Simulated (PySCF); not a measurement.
# C₄H₄CuN₄: ligand-field states

Aim: compute the ligand-field states of C₄H₄CuN₄ (`N#[C][Cu]1([C]#N)<-[NH]=CC=[NH]->1`).

Computed with PySCF 2.14.0 and routines of our own; the level stands in each step. Atoms count from 0.

## Step 1: The starting structure

13 atoms, charge 0, states of the metal's open shell are computed; geometry from: GFN2-xTB, shaken.

## Step 2: Relaxing the molecule at B3LYP-D3(BJ)/def2-SVP

The job: settings as JSON, then the geometry in Å.

```
{"job": {"xc": "B3LYP", "basis": "def2-SVP", "d3": "d3bj", "grid": 1, "maxiter": 40, "kind": "geom"}, "charge": 0, "metal": "Cu", "open_shell": "d9"}
Cu    -0.562700    -0.563100    -0.003240
N      1.267610    -0.499870    -0.005710
C      1.732030     0.777100    -0.003160
C      0.734080     1.744190    -0.000630
N     -0.501300     1.262460    -0.009310
H      1.973680    -1.260120     0.010070
H      2.759850     0.959790    -0.019420
H      0.953420     2.776950    -0.007380
H     -1.253290     1.949680    -0.054610
C     -2.383370    -0.658180     0.002150
N     -3.539790    -0.643920    -0.013640
C     -0.652020    -2.364990    -0.009940
N     -0.611290    -3.508900    -0.008650
```

Launch:

```
$ OMP_NUM_THREADS=1 python lf_run.py task.json out
```

This one command runs all jobs of the session in turn.

Log:

```text
step   0  E = -2013.82300913  max force = 0.044712
step   1  E = -2013.83196440  max force = 0.012282
step   2  E = -2013.82982994  max force = 0.030510
step   3  E = -2013.83217641  max force = 0.010258
step   4  E = -2013.83271196  max force = 0.001847
step   5  E = -2013.83279130  max force = 0.000975
step   6  E = -2013.83286792  max force = 0.002304
step   7  E = -2013.83308585  max force = 0.005206
step   8  E = -2013.83366948  max force = 0.006701
step   9  E = -2013.83539584  max force = 0.021528
step  10  E = -2013.83684664  max force = 0.024432
step  11  E = -2013.83940192  max force = 0.018206
step  12  E = -2013.84256862  max force = 0.019119
step  13  E = -2013.84530431  max force = 0.012820
step  14  E = -2013.84639956  max force = 0.006561
step  15  E = -2013.84678696  max force = 0.002782
step  16  E = -2013.84689666  max force = 0.001526
step  17  E = -2013.84697096  max force = 0.001368
step  18  E = -2013.84699732  max force = 0.000758
step  19  E = -2013.84701098  max force = 0.000628
step  20  E = -2013.84701359  max force = 0.000257
optimisation converged
```

It took 9.4 min on 1 thread of Arm Neoverse V2, shared host; peak memory 0.77 GiB.

Along the way: (the energy doesn't fall at every step)

```csv
step,energy from step 0 (eV),largest force component (eV/Å)
0,0.0000,2.2992
1,-0.2437,0.6316
2,-0.1856,1.5689
3,-0.2495,0.5275
4,-0.2640,0.0950
5,-0.2662,0.0501
6,-0.2683,0.1185
7,-0.2742,0.2677
8,-0.2901,0.3446
9,-0.3371,1.1070
10,-0.3765,1.2563
11,-0.4461,0.9362
12,-0.5322,0.9831
13,-0.6067,0.6592
14,-0.6365,0.3374
15,-0.6470,0.1431
16,-0.6500,0.0785
17,-0.6520,0.0703
18,-0.6528,0.0390
19,-0.6531,0.0323
20,-0.6532,0.0132
```

Close pairs (by a distance rule), those that changed most:

```csv
bond,before (Å),after (Å),change (Å)
Cu0–N4,1.827,2.087,+0.261
Cu0–N1,1.831,2.088,+0.257
Cu0–C11,1.804,1.932,+0.128
Cu0–C9,1.823,1.933,+0.110
C2–C3,1.390,1.484,+0.094
N1–C2,1.359,1.277,-0.082
C2–H6,1.044,1.099,+0.055
C3–N4,1.326,1.277,-0.049
```

The next job starts from the end point, and lists it.

| at the end point | value |
| --- | --- |
| point group (found at 0.08 Å tolerance) | C2 |
| rotational constants (GHz, main isotopes) | 1.662, 1.204, 0.717 |
| dipole moment (D) | 13.67 |
| ⟨S²⟩ | 0.760 |

## Step 3: Ligand-field states: state-averaged CASSCF

The job: settings as JSON, then the geometry in Å.

```
{"job": {"kind": "lf", "basis": {"metal": "x2c-TZVPall", "ligand": "x2c-SVPall"}, "nevpt": true, "tol": 5}, "charge": 0, "metal": "Cu", "open_shell": "d9"}
Cu     0.000000     0.000000     0.000000
N      2.044423     0.265246    -0.330196
C      2.482492     1.444733    -0.110516
C      1.444733     2.482492     0.110516
N      0.265246     2.044423     0.330196
H      2.734483    -0.480173    -0.447691
H      3.547526     1.713997    -0.080041
H      1.713997     3.547526     0.080041
H     -0.480173     2.734483     0.447691
C     -1.897888     0.198607    -0.305642
N     -3.027021     0.439269    -0.464571
C      0.198607    -1.897888     0.305642
N      0.439269    -3.027021     0.464571
```

Level: state-averaged CASSCF of the metal d shell, SC-NEVPT2 on the averaged canonical orbitals, state-interaction spin-orbit coupling.

Log:

```text
basis functions 180, electrons 85, active (9e, 5o)
stage 1: DIIS on the effective Fock matrix, level shift 0.30
cycle   1  E = -2023.9634908076  dE = -2.024e+03  max|g| = 6.823e-01
cycle   2  E = -2024.2229281028  dE = -2.594e-01  max|g| = 5.647e-01
cycle   3  E = -2024.3757298575  dE = -1.528e-01  max|g| = 6.302e-01
cycle   4  E = -2024.4521461303  dE = -7.642e-02  max|g| = 6.447e-02
cycle   5  E = -2024.5424598607  dE = -9.031e-02  max|g| = 7.542e-02
cycle   6  E = -2024.5664179544  dE = -2.396e-02  max|g| = 3.603e-02
cycle   7  E = -2024.5601636441  dE =  6.254e-03  max|g| = 5.242e-02
cycle   8  E = -2024.5336990044  dE =  2.646e-02  max|g| = 4.281e-02
cycle   9  E = -2024.4972711922  dE =  3.643e-02  max|g| = 6.381e-02
cycle  10  E = -2024.3878286166  dE =  1.094e-01  max|g| = 2.005e-01
cycle  11  E = -2024.3127168212  dE =  7.511e-02  max|g| = 2.824e-01
cycle  12  E = -2024.2834475164  dE =  2.927e-02  max|g| = 3.385e-01
cycle  13  E = -2024.2775694075  dE =  5.878e-03  max|g| = 3.472e-01
cycle  14  E = -2024.2656409159  dE =  1.193e-02  max|g| = 3.519e-01
cycle  15  E = -2024.2676880916  dE = -2.047e-03  max|g| = 3.624e-01
stage 2: quasi-Newton rotations from the point of smallest gradient
cycle  17  E = -2024.5804866513  dE = -1.407e-02  max|g| = 2.160e-02
cycle  18  E = -2024.5823758900  dE = -1.889e-03  max|g| = 2.462e-02
cycle  19  E = -2024.5827866211  dE = -4.107e-04  max|g| = 9.794e-03
cycle  20  E = -2024.5828921710  dE = -1.055e-04  max|g| = 4.739e-03
cycle  21  E = -2024.5829314532  dE = -3.928e-05  max|g| = 2.483e-03
cycle  22  E = -2024.5829404355  dE = -8.982e-06  max|g| = 1.477e-03
cycle  23  E = -2024.5829417903  dE = -1.355e-06  max|g| = 3.864e-04
cycle  24  E = -2024.5829419925  dE = -2.022e-07  max|g| = 1.177e-04
cycle  25  E = -2024.5829420198  dE = -2.733e-08  max|g| = 5.843e-05
cycle  26  E = -2024.5829420273  dE = -7.507e-09  max|g| = 9.412e-06
converged average energy = -2024.5829420273

 mult deg   label        CASSCF/cm-1   NEVPT2/cm-1
   2   1   2B                  0.0           0.0
   2   1   2A               9881.7       15271.4
   2   1   2A              11594.0       17398.4
   2   1   2B              11770.0       17522.4
   2   1   2A              11933.6       17687.1

spin-orbit levels / cm-1
      0.00  x2  2B 1.00
  15171.73  x2  2A 0.91 2A 0.05
  16847.48  x2  2A 0.47 2B 0.33 2A 0.20
  17360.87  x2  2A 0.52 2B 0.33 2A 0.08
  18784.08  x2  2A 0.45 2B 0.32 2A 0.23
```

Run time: 14 s. Hardware: 1 thread of Arm Neoverse V2, shared host; peak memory 0.63 GiB.

Key values:

```csv
quantity,value
spin-orbit constant ζ,793 cm⁻¹
```

Powder susceptibility:

```csv
T (K),χT (cm³ K/mol),μ(eff)
2,0.442,1.88
5,0.442,1.88
10,0.442,1.88
20,0.442,1.88
30,0.443,1.88
50,0.444,1.88
75,0.445,1.89
100,0.447,1.89
150,0.449,1.90
200,0.452,1.90
250,0.454,1.91
300,0.457,1.91
```

## Step 4: Outcome

| quantity | value |
| --- | --- |
| point group | C2 |
| rotational constants (main isotopes) | 1.66, 1.20, 0.72 GHz |
| spin-orbit constant ζ (step 3, state-averaged CASSCF) | 793 cm⁻¹ |
| ground multiplicity, μ(eff) at 300 K (step 3, 4 donors at 1.93 to 2.09 Å) | 2, 1.91 μB |

What this shows: Relaxing lowered the energy by 0.653 eV in 20 steps; the close pair that moved most is Cu0–N4, from 1.827 to 2.087 Å. No frequency check was run at this level, so the end point may be a saddle. In step 3, χT goes from 0.44 at 2 K to 0.46 cm³ K/mol at 300 K: nearly flat, so one level governs the whole range.
